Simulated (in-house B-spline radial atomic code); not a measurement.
**Mt¹⁸⁺: binding energies from hole states**

How tightly is each shell of Mt¹⁸⁺ bound, and how much do the other electrons relax when one leaves?

The numbers are computed with in-house B-spline radial atomic code version 1 (Dirac-Hartree-Fock, average of configuration, Fermi nucleus, basis-set limit), except any that are marked as measured or tabulated.

### 1 Starting point

* element: meitnerium (Z = 109)
* charge: +18
* electrons: 91
* configuration: [Rn] 5f5
* Hamiltonian: Dirac-Coulomb
* nucleus: Fermi, rms radius 6.020 fm

Outer shells as boxes (Hund's rule):

[Rn] 5f5
```
[Rn] core
5f [↑ ][↑ ][↑ ][↑ ][↑ ][  ][  ]
```

The boxes draw the filling by Hund's rule, which heavy ions in jj coupling don't follow; these runs average over all states of the configuration.

Settings of the run:

```ini
Z = 109
electrons = 91.0
configuration = [Rn] 5f5
hamiltonian = dirac
method = hf
spin_polarised = False
nucleus = fermi
rms_radius = 6.019619753085271
mass_number = 277
atomic_mass = 277.153525
speed_of_light = 137.035999084
```

The reference is known from an earlier run: -43810.563452 hartree in all. Up to eight levels, counted from the top:

| orbital | occupation | energy (eV) | <r> (bohr) |
| --- | --- | --- | --- |
| 5p3/2 | 4 | -828.19 | 0.5580 |
| 5d3/2 | 4 | -664.12 | 0.5870 |
| 5d5/2 | 6 | -635.52 | 0.6083 |
| 6s1/2 | 2 | -477.70 | 0.8965 |
| 5f5/2 | 2.14286 | -447.13 | 0.6676 |
| 5f7/2 | 2.85714 | -440.71 | 0.6780 |
| 6p1/2 | 2 | -430.10 | 0.9302 |
| 6p3/2 | 4 | -372.63 | 1.055 |

### 2 The 4f5/2 hole

In configurations, a minus sign after the shell means j = l − 1/2 and a plus sign j = l + 1/2; the count of electrons follows.

Changes to the settings of step 1:

```diff
@@ -1,4 +1,4 @@
 Z = 109
-electrons = 91.0
-configuration = [Rn] 5f5
+electrons = 90.0
+configuration = 1s2 2s2 2p6 3s2 3p6 3d10 4s2 4p6 4d10 4f-5 4f+8 5s2 5p6 5d10 5f5 6s2 6p6
 hamiltonian = dirac
```

Main fields of the result record, rounded:

```text
{
  "status": "converged",
  "iterations": 9,
  "energy [hartree]": {"total": -43761.2933095, "kinetic": 60654.6654248, "nuclear": -117957.037704, "coulomb": 14155.8297409, "exact_exchange": -614.750771721},
  "breit [hartree]": {"gaunt": 79.67949, "retardation": -8.140154, "frequency_dependence": -2.266891},
  "qed [hartree]": {"self_energy": 75.02264, "uehling": -25.35776, "wichmann_kroll": 1.57668},
  "recoil [hartree]": 0.04351525,
  "total_with_corrections [hartree]": -43640.7357816,
  "orbitals [hartree, bohr; first row names the columns]": [
    ["name", "occ", "eps", "<r>"],
    ["1s1/2", 2.0, -6589.1024, 0.010342],
    ["2s1/2", 2.0, -1344.0137, 0.042444],
    ["2p1/2", 2.0, -1305.3476, 0.033258],
    ["2p3/2", 4.0, -963.61134, 0.046077],
    ["3s1/2", 2.0, -374.75884, 0.11198],
    ["3p1/2", 2.0, -356.53401, 0.10391],
    ["3p3/2", 4.0, -273.81896, 0.12664],
    ["3d3/2", 4.0, -245.86829, 0.10822],
    ["3d5/2", 6.0, -231.44133, 0.11454],
    ["4s1/2", 2.0, -119.96664, 0.2398],
    ["4p1/2", 2.0, -111.15125, 0.23567],
    ["4p3/2", 4.0, -87.452036, 0.27608],
    ["4d3/2", 4.0, -73.753601, 0.26781],
    ["4d5/2", 6.0, -69.918261, 0.27869],
    ["4f5/2", 5.0, -52.180029, 0.25792],
    ["4f7/2", 8.0, -51.084672, 0.26315],
    ["5s1/2", 2.0, -42.968953, 0.47215],
    ["5p1/2", 2.0, -38.962204, 0.48005],
    ["5p3/2", 4.0, -31.991838, 0.55244],
    ["5d3/2", 4.0, -25.904137, 0.57932],
    ["5d5/2", 6.0, -24.830518, 0.59975],
    ["5f5/2", 2.1429, -17.809275, 0.65285],
    ["5f7/2", 2.8571, -17.585152, 0.66174],
    ["6s1/2", 2.0, -18.676635, 0.88276],
    ["6p1/2", 2.0, -16.891916, 0.91426],
    ["6p3/2", 4.0, -14.685219, 1.0351]
  ],
  "sum_r [bohr^k]": {"-1": 1082.847, "1": 31.6621, "2": 19.90897},
  "energy_minus_base [hartree]": 49.2701429,
  "energy_minus_base_with_corrections [hartree]": 49.2627927
}
```

It took 1.3 s on 1 thread, shared host.

energy_minus_base is the energy less that of the reference run.

### 3 The 4f7/2 hole

Settings of the run:

```ini
Z = 109
electrons = 90.0
configuration = 1s2 2s2 2p6 3s2 3p6 3d10 4s2 4p6 4d10 4f-6 4f+7 5s2 5p6 5d10 5f5 6s2 6p6
hamiltonian = dirac
method = hf
spin_polarised = False
nucleus = fermi
rms_radius = 6.019619753085271
mass_number = 277
atomic_mass = 277.153525
speed_of_light = 137.035999084
```

Result record:

```text
{
  "status": "converged",
  "iterations": 9,
  "energy [hartree]": {"total": -43762.4150968, "kinetic": 60657.8346117, "nuclear": -117963.50478, "coulomb": 14158.0822207, "exact_exchange": -614.827149132},
  "breit [hartree]": {"gaunt": 79.70445, "retardation": -8.140162, "frequency_dependence": -2.266211},
  "qed [hartree]": {"self_energy": 75.01842, "uehling": -25.3576, "wichmann_kroll": 1.57667},
  "recoil [hartree]": 0.04351164,
  "total_with_corrections [hartree]": -43641.8360062,
  "orbitals [hartree, bohr; first row names the columns]": [
    ["name", "occ", "eps", "<r>"],
    ["1s1/2", 2.0, -6589.0413, 0.010342],
    ["2s1/2", 2.0, -1343.9497, 0.042444],
    ["2p1/2", 2.0, -1305.2858, 0.033258],
    ["2p3/2", 4.0, -963.5451, 0.046077],
    ["3s1/2", 2.0, -374.70512, 0.11199],
    ["3p1/2", 2.0, -356.531, 0.10393],
    ["3p3/2", 4.0, -273.73241, 0.12663],
    ["3d3/2", 4.0, -245.92643, 0.10827],
    ["3d5/2", 6.0, -231.30738, 0.11451],
    ["4s1/2", 2.0, -119.94547, 0.23982],
    ["4p1/2", 2.0, -111.22719, 0.23568],
    ["4p3/2", 4.0, -87.397047, 0.27613],
    ["4d3/2", 4.0, -73.902672, 0.26773],
    ["4d5/2", 6.0, -69.797543, 0.27882],
    ["4f5/2", 6.0, -52.220545, 0.25812],
    ["4f7/2", 7.0, -51.022792, 0.26313],
    ["5s1/2", 2.0, -42.965007, 0.47219],
    ["5p1/2", 2.0, -38.972078, 0.48],
    ["5p3/2", 4.0, -31.98492, 0.55253],
    ["5d3/2", 4.0, -25.915362, 0.57917],
    ["5d5/2", 6.0, -24.819615, 0.59994],
    ["5f5/2", 2.1429, -17.833432, 0.6518],
    ["5f7/2", 2.8571, -17.563613, 0.6627],
    ["6s1/2", 2.0, -18.675773, 0.8828],
    ["6p1/2", 2.0, -16.893386, 0.91422],
    ["6p3/2", 4.0, -14.68357, 1.0352]
  ],
  "sum_r [bohr^k]": {"-1": 1082.906, "1": 31.66056, "2": 19.91013},
  "energy_minus_base [hartree]": 48.1483556,
  "energy_minus_base_with_corrections [hartree]": 48.1625681
}
```

It took 1.4 s on 1 thread, shared host.

Radial density 4πr²n(r) and radial functions P(r) = rR(r):

```
r (bohr)      4πr²n   4f7/2    5f7/2
 0.00122      75.61  0.0000   0.0000
 0.00186      110.9  0.0000   0.0000
 0.00283      150.3  0.0000   0.0000
 0.00431      182.8  0.0000   0.0000
 0.00657      192.0  0.0002   0.0001
  0.0100      174.1  0.0009   0.0005
  0.0152      163.2  0.0040   0.0022
  0.0232      197.6  0.0173   0.0093
  0.0354      217.9  0.0675   0.0363
  0.0539      182.5  0.2285   0.1218
  0.0820      216.0  0.6355   0.3316
   0.125      179.2  1.3570   0.6670
   0.190      159.0  2.0086   0.8104
   0.290      126.0  1.8326   0.1913
   0.442      66.17  0.8714  -0.9892
   0.673      43.26  0.1724  -1.3713
    1.02      16.72  0.0106  -0.6781
    1.56      1.561  0.0001  -0.1061
    2.38   0.006327  0.0000  -0.0032
    3.62  2.680e-07  0.0000   0.0000
```

Clear maxima of the radial density (full grid of the record): 0.0066, 0.035, 0.10, 0.23 bohr.

### 4 The 5s hole

Settings of the run:

```ini
Z = 109
electrons = 90.0
configuration = 1s2 2s2 2p6 3s2 3p6 3d10 4s2 4p6 4d10 4f14 5s1 5p6 5d10 5f5 6s2 6p6
hamiltonian = dirac
method = hf
spin_polarised = False
nucleus = fermi
rms_radius = 6.019619753085271
mass_number = 277
atomic_mass = 277.153525
speed_of_light = 137.035999084
```

Result record:

```text
{
  "status": "converged",
  "iterations": 9,
  "energy [hartree]": {"total": -43769.4868653, "kinetic": 60630.572432, "nuclear": -117993.598315, "coulomb": 14209.5576712, "exact_exchange": -616.018653527},
  "breit [hartree]": {"gaunt": 79.624, "retardation": -8.129262, "frequency_dependence": -2.266757},
  "qed [hartree]": {"self_energy": 74.90831, "uehling": -25.31813, "wichmann_kroll": 1.574432},
  "recoil [hartree]": 0.04347547,
  "total_with_corrections [hartree]": -43649.0507993,
  "orbitals [hartree, bohr; first row names the columns]": [
    ["name", "occ", "eps", "<r>"],
    ["1s1/2", 2.0, -6588.4324, 0.010342],
    ["2s1/2", 2.0, -1343.0955, 0.042442],
    ["2p1/2", 2.0, -1304.5062, 0.033255],
    ["2p3/2", 4.0, -962.6933, 0.046072],
    ["3s1/2", 2.0, -373.66933, 0.112],
    ["3p1/2", 2.0, -355.51493, 0.10392],
    ["3p3/2", 4.0, -272.75567, 0.12666],
    ["3d3/2", 4.0, -244.903, 0.10827],
    ["3d5/2", 6.0, -230.36215, 0.11455],
    ["4s1/2", 2.0, -119.16291, 0.24047],
    ["4p1/2", 2.0, -110.4506, 0.23615],
    ["4p3/2", 4.0, -86.800088, 0.27671],
    ["4d3/2", 4.0, -73.234733, 0.2686],
    ["4d5/2", 6.0, -69.27397, 0.27968],
    ["4f5/2", 6.0, -51.482606, 0.25957],
    ["4f7/2", 8.0, -50.342249, 0.26474],
    ["5s1/2", 1.0, -42.800871, 0.47574],
    ["5p1/2", 2.0, -38.597797, 0.4822],
    ["5p3/2", 4.0, -31.717058, 0.55557],
    ["5d3/2", 4.0, -25.747542, 0.58238],
    ["5d5/2", 6.0, -24.676352, 0.60309],
    ["5f5/2", 2.1429, -17.723982, 0.65641],
    ["5f7/2", 2.8571, -17.477476, 0.66647],
    ["6s1/2", 2.0, -18.604801, 0.88401],
    ["6p1/2", 2.0, -16.845393, 0.91657],
    ["6p3/2", 4.0, -14.639448, 1.0378]
  ],
  "sum_r [bohr^k]": {"-1": 1083.181, "1": 31.57661, "2": 19.90176},
  "energy_minus_base [hartree]": 41.0765871,
  "energy_minus_base_with_corrections [hartree]": 40.9477749
}
```

Wall time 1.3 s (1 thread, shared host).

### 5 The 5p1/2 hole

Changes to the settings of step 4:

```diff
@@ -2,3 +2,3 @@
 electrons = 90.0
-configuration = 1s2 2s2 2p6 3s2 3p6 3d10 4s2 4p6 4d10 4f14 5s1 5p6 5d10 5f5 6s2 6p6
+configuration = 1s2 2s2 2p6 3s2 3p6 3d10 4s2 4p6 4d10 4f14 5s2 5p-1 5p+4 5d10 5f5 6s2 6p6
 hamiltonian = dirac
```

Result record:

```text
{
  "status": "converged",
  "iterations": 9,
  "energy [hartree]": {"total": -43773.4622821, "kinetic": 60636.4888515, "nuclear": -118004.079943, "coulomb": 14210.495464, "exact_exchange": -616.366654267},
  "breit [hartree]": {"gaunt": 79.58156, "retardation": -8.12759, "frequency_dependence": -2.269847},
  "qed [hartree]": {"self_energy": 74.98514, "uehling": -25.34492, "wichmann_kroll": 1.575749},
  "recoil [hartree]": 0.04360876,
  "total_with_corrections [hartree]": -43653.0185823,
  "orbitals [hartree, bohr; first row names the columns]": [
    ["name", "occ", "eps", "<r>"],
    ["1s1/2", 2.0, -6588.5093, 0.010342],
    ["2s1/2", 2.0, -1343.1286, 0.04244],
    ["2p1/2", 2.0, -1304.484, 0.033255],
    ["2p3/2", 4.0, -962.70284, 0.046072],
    ["3s1/2", 2.0, -373.68647, 0.11199],
    ["3p1/2", 2.0, -355.47025, 0.10393],
    ["3p3/2", 4.0, -272.74813, 0.12666],
    ["3d3/2", 4.0, -244.88201, 0.10827],
    ["3d5/2", 6.0, -230.3507, 0.11455],
    ["4s1/2", 2.0, -119.19315, 0.24023],
    ["4p1/2", 2.0, -110.38142, 0.23641],
    ["4p3/2", 4.0, -86.798566, 0.27679],
    ["4d3/2", 4.0, -73.198912, 0.26853],
    ["4d5/2", 6.0, -69.26468, 0.27973],
    ["4f5/2", 6.0, -51.454218, 0.25953],
    ["4f7/2", 8.0, -50.327101, 0.26478],
    ["5s1/2", 2.0, -42.576384, 0.47407],
    ["5p1/2", 1.0, -38.796778, 0.48417],
    ["5p3/2", 4.0, -31.800886, 0.55493],
    ["5d3/2", 4.0, -25.649046, 0.58345],
    ["5d5/2", 6.0, -24.697775, 0.60278],
    ["5f5/2", 2.1429, -17.690354, 0.65736],
    ["5f7/2", 2.8571, -17.482715, 0.6663],
    ["6s1/2", 2.0, -18.622952, 0.88509],
    ["6p1/2", 2.0, -16.821488, 0.91571],
    ["6p3/2", 4.0, -14.646894, 1.0375]
  ],
  "sum_r [bohr^k]": {"-1": 1083.278, "1": 31.57025, "2": 19.89355},
  "energy_minus_base [hartree]": 37.1011703,
  "energy_minus_base_with_corrections [hartree]": 36.9799919
}
```

It took 1.3 s on 1 thread, shared host.

### 6 The 5p3/2 hole

Settings of the run:

```ini
Z = 109
electrons = 90.0
configuration = 1s2 2s2 2p6 3s2 3p6 3d10 4s2 4p6 4d10 4f14 5s2 5p-2 5p+3 5d10 5f5 6s2 6p6
hamiltonian = dirac
method = hf
spin_polarised = False
nucleus = fermi
rms_radius = 6.019619753085271
mass_number = 277
atomic_mass = 277.153525
speed_of_light = 137.035999084
```

Result record:

```text
{
  "status": "converged",
  "iterations": 9,
  "energy [hartree]": {"total": -43780.2435345, "kinetic": 60666.5321553, "nuclear": -118053.270179, "coulomb": 14223.2083703, "exact_exchange": -616.713880924},
  "breit [hartree]": {"gaunt": 79.64594, "retardation": -8.128189, "frequency_dependence": -2.255835},
  "qed [hartree]": {"self_energy": 74.9948, "uehling": -25.35522, "wichmann_kroll": 1.5765},
  "recoil [hartree]": 0.0434923,
  "total_with_corrections [hartree]": -43659.7220472,
  "orbitals [hartree, bohr; first row names the columns]": [
    ["name", "occ", "eps", "<r>"],
    ["1s1/2", 2.0, -6588.1669, 0.010342],
    ["2s1/2", 2.0, -1342.9003, 0.042441],
    ["2p1/2", 2.0, -1304.2884, 0.033255],
    ["2p3/2", 4.0, -962.47038, 0.046073],
    ["3s1/2", 2.0, -373.48921, 0.112],
    ["3p1/2", 2.0, -355.31436, 0.10392],
    ["3p3/2", 4.0, -272.54428, 0.12667],
    ["3d3/2", 4.0, -244.69989, 0.10827],
    ["3d5/2", 6.0, -230.15565, 0.11456],
    ["4s1/2", 2.0, -119.01644, 0.24031],
    ["4p1/2", 2.0, -110.27503, 0.23619],
    ["4p3/2", 4.0, -86.615027, 0.27722],
    ["4d3/2", 4.0, -73.062829, 0.26875],
    ["4d5/2", 6.0, -69.097886, 0.27984],
    ["4f5/2", 6.0, -51.304857, 0.25974],
    ["4f7/2", 8.0, -50.16163, 0.2649],
    ["5s1/2", 2.0, -42.518261, 0.47397],
    ["5p1/2", 2.0, -38.622094, 0.48234],
    ["5p3/2", 3.0, -31.753463, 0.55813],
    ["5d3/2", 4.0, -25.693791, 0.58306],
    ["5d5/2", 6.0, -24.561089, 0.60427],
    ["5f5/2", 2.1429, -17.674084, 0.65806],
    ["5f7/2", 2.8571, -17.407706, 0.66856],
    ["6s1/2", 2.0, -18.596841, 0.88645],
    ["6p1/2", 2.0, -16.829301, 0.91767],
    ["6p3/2", 4.0, -14.622606, 1.0364]
  ],
  "sum_r [bohr^k]": {"-1": 1083.73, "1": 31.52809, "2": 19.85614},
  "energy_minus_base [hartree]": 30.3199179,
  "energy_minus_base_with_corrections [hartree]": 30.2765271
}
```

It took 1.3 s on 1 thread, shared host.

### 7 The 5d3/2 hole

Settings of the run:

```ini
Z = 109
electrons = 90.0
configuration = 1s2 2s2 2p6 3s2 3p6 3d10 4s2 4p6 4d10 4f14 5s2 5p6 5d-3 5d+6 5f5 6s2 6p6
hamiltonian = dirac
method = hf
spin_polarised = False
nucleus = fermi
rms_radius = 6.019619753085271
mass_number = 277
atomic_mass = 277.153525
speed_of_light = 137.035999084
```

Result record:

```text
{
  "status": "converged",
  "iterations": 9,
  "energy [hartree]": {"total": -43786.264709, "kinetic": 60673.2014643, "nuclear": -118069.042896, "coulomb": 14227.0127491, "exact_exchange": -617.436026198},
  "breit [hartree]": {"gaunt": 79.67144, "retardation": -8.135218, "frequency_dependence": -2.265259},
  "qed [hartree]": {"self_energy": 75.00884, "uehling": -25.35507, "wichmann_kroll": 1.576512},
  "recoil [hartree]": 0.04350657,
  "total_with_corrections [hartree]": -43665.7199581,
  "orbitals [hartree, bohr; first row names the columns]": [
    ["name", "occ", "eps", "<r>"],
    ["1s1/2", 2.0, -6588.0444, 0.010342],
    ["2s1/2", 2.0, -1342.8467, 0.042442],
    ["2p1/2", 2.0, -1304.2019, 0.033255],
    ["2p3/2", 4.0, -962.43378, 0.046073],
    ["3s1/2", 2.0, -373.45139, 0.11199],
    ["3p1/2", 2.0, -355.2631, 0.10392],
    ["3p3/2", 4.0, -272.51342, 0.12666],
    ["3d3/2", 4.0, -244.63761, 0.10828],
    ["3d5/2", 6.0, -230.11881, 0.11456],
    ["4s1/2", 2.0, -118.9845, 0.24028],
    ["4p1/2", 2.0, -110.20935, 0.23622],
    ["4p3/2", 4.0, -86.596861, 0.27692],
    ["4d3/2", 4.0, -72.981902, 0.26911],
    ["4d5/2", 6.0, -69.062005, 0.27988],
    ["4f5/2", 6.0, -51.244678, 0.25973],
    ["4f7/2", 8.0, -50.118958, 0.26495],
    ["5s1/2", 2.0, -42.57536, 0.47432],
    ["5p1/2", 2.0, -38.500205, 0.48221],
    ["5p3/2", 4.0, -31.722032, 0.55556],
    ["5d3/2", 3.0, -25.673053, 0.583],
    ["5d5/2", 6.0, -24.621146, 0.60397],
    ["5f5/2", 2.1429, -17.575858, 0.65973],
    ["5f7/2", 2.8571, -17.417957, 0.66855],
    ["6s1/2", 2.0, -18.593912, 0.88644],
    ["6p1/2", 2.0, -16.805806, 0.91882],
    ["6p3/2", 4.0, -14.628329, 1.0389]
  ],
  "sum_r [bohr^k]": {"-1": 1083.874, "1": 31.5077, "2": 19.82778},
  "energy_minus_base [hartree]": 24.2987434,
  "energy_minus_base_with_corrections [hartree]": 24.2786161
}
```

Wall time 1.3 s (1 thread, shared host).

### 8 The 5d5/2 hole

Settings of the run:

```ini
Z = 109
electrons = 90.0
configuration = 1s2 2s2 2p6 3s2 3p6 3d10 4s2 4p6 4d10 4f14 5s2 5p6 5d-4 5d+5 5f5 6s2 6p6
hamiltonian = dirac
method = hf
spin_polarised = False
nucleus = fermi
rms_radius = 6.019619753085271
mass_number = 277
atomic_mass = 277.153525
speed_of_light = 137.035999084
```

Result record:

```text
{
  "status": "converged",
  "iterations": 9,
  "energy [hartree]": {"total": -43787.3065246, "kinetic": 60676.368337, "nuclear": -118076.139972, "coulomb": 14229.9855492, "exact_exchange": -617.520439176},
  "breit [hartree]": {"gaunt": 79.68481, "retardation": -8.135223, "frequency_dependence": -2.264397},
  "qed [hartree]": {"self_energy": 75.00634, "uehling": -25.3549, "wichmann_kroll": 1.576502},
  "recoil [hartree]": 0.04350397,
  "total_with_corrections [hartree]": -43666.7498902,
  "orbitals [hartree, bohr; first row names the columns]": [
    ["name", "occ", "eps", "<r>"],
    ["1s1/2", 2.0, -6587.9779, 0.010342],
    ["2s1/2", 2.0, -1342.7897, 0.042442],
    ["2p1/2", 2.0, -1304.1585, 0.033256],
    ["2p3/2", 4.0, -962.36592, 0.046073],
    ["3s1/2", 2.0, -373.40851, 0.11199],
    ["3p1/2", 2.0, -355.22584, 0.10392],
    ["3p3/2", 4.0, -272.46823, 0.12666],
    ["3d3/2", 4.0, -244.61662, 0.10827],
    ["3d5/2", 6.0, -230.06312, 0.11457],
    ["4s1/2", 2.0, -118.94638, 0.24029],
    ["4p1/2", 2.0, -110.19342, 0.23619],
    ["4p3/2", 4.0, -86.554463, 0.27694],
    ["4d3/2", 4.0, -72.981841, 0.26878],
    ["4d5/2", 6.0, -69.003525, 0.28024],
    ["4f5/2", 6.0, -51.221537, 0.25978],
    ["4f7/2", 8.0, -50.074459, 0.26495],
    ["5s1/2", 2.0, -42.554879, 0.47439],
    ["5p1/2", 2.0, -38.597013, 0.48268],
    ["5p3/2", 4.0, -31.64056, 0.55568],
    ["5d3/2", 4.0, -25.671677, 0.58346],
    ["5d5/2", 5.0, -24.594931, 0.60393],
    ["5f5/2", 2.1429, -17.643839, 0.65896],
    ["5f7/2", 2.8571, -17.343429, 0.6698],
    ["6s1/2", 2.0, -18.585638, 0.88676],
    ["6p1/2", 2.0, -16.816287, 0.91825],
    ["6p3/2", 4.0, -14.618941, 1.0395]
  ],
  "sum_r [bohr^k]": {"-1": 1083.939, "1": 31.49516, "2": 19.8133},
  "energy_minus_base [hartree]": 23.2569278,
  "energy_minus_base_with_corrections [hartree]": 23.248684
}
```

Run time: 1.3 s. Hardware: 1 thread, shared host.

### 9 Binding energies

| hole | ΔSCF (eV) | with Breit, QED, recoil (eV) | −ε of the parent (eV) | −ε less ΔSCF (eV) |
| --- | --- | --- | --- | --- |
| 4f5/2 | 1340.71 | 1340.51 | 1353.98 | 13.27 |
| 4f7/2 | 1310.18 | 1310.57 | 1323.05 | 12.87 |
| 5s | 1117.75 | 1114.25 | 1122.12 | 4.37 |
| 5p1/2 | 1009.57 | 1006.28 | 1013.85 | 4.27 |
| 5p3/2 | 825.05 | 823.87 | 828.19 | 3.14 |
| 5d3/2 | 661.20 | 660.65 | 664.12 | 2.92 |
| 5d5/2 | 632.85 | 632.63 | 635.52 | 2.66 |

**Reading.** Koopmans' values overshoot, as they freeze the orbitals; relaxation lowers the cost by 13.3 eV for 4f5/2 and 2.66 eV for 5d5/2. The spin-orbit splitting of the 4f hole is 29.94 eV with those corrections. Two partly filled shells share a symmetry and can mix in the average, which may lower the energy, in these hole states: 4f5/2; 4f7/2. Values are for the free ion, measured from the vacuum level.
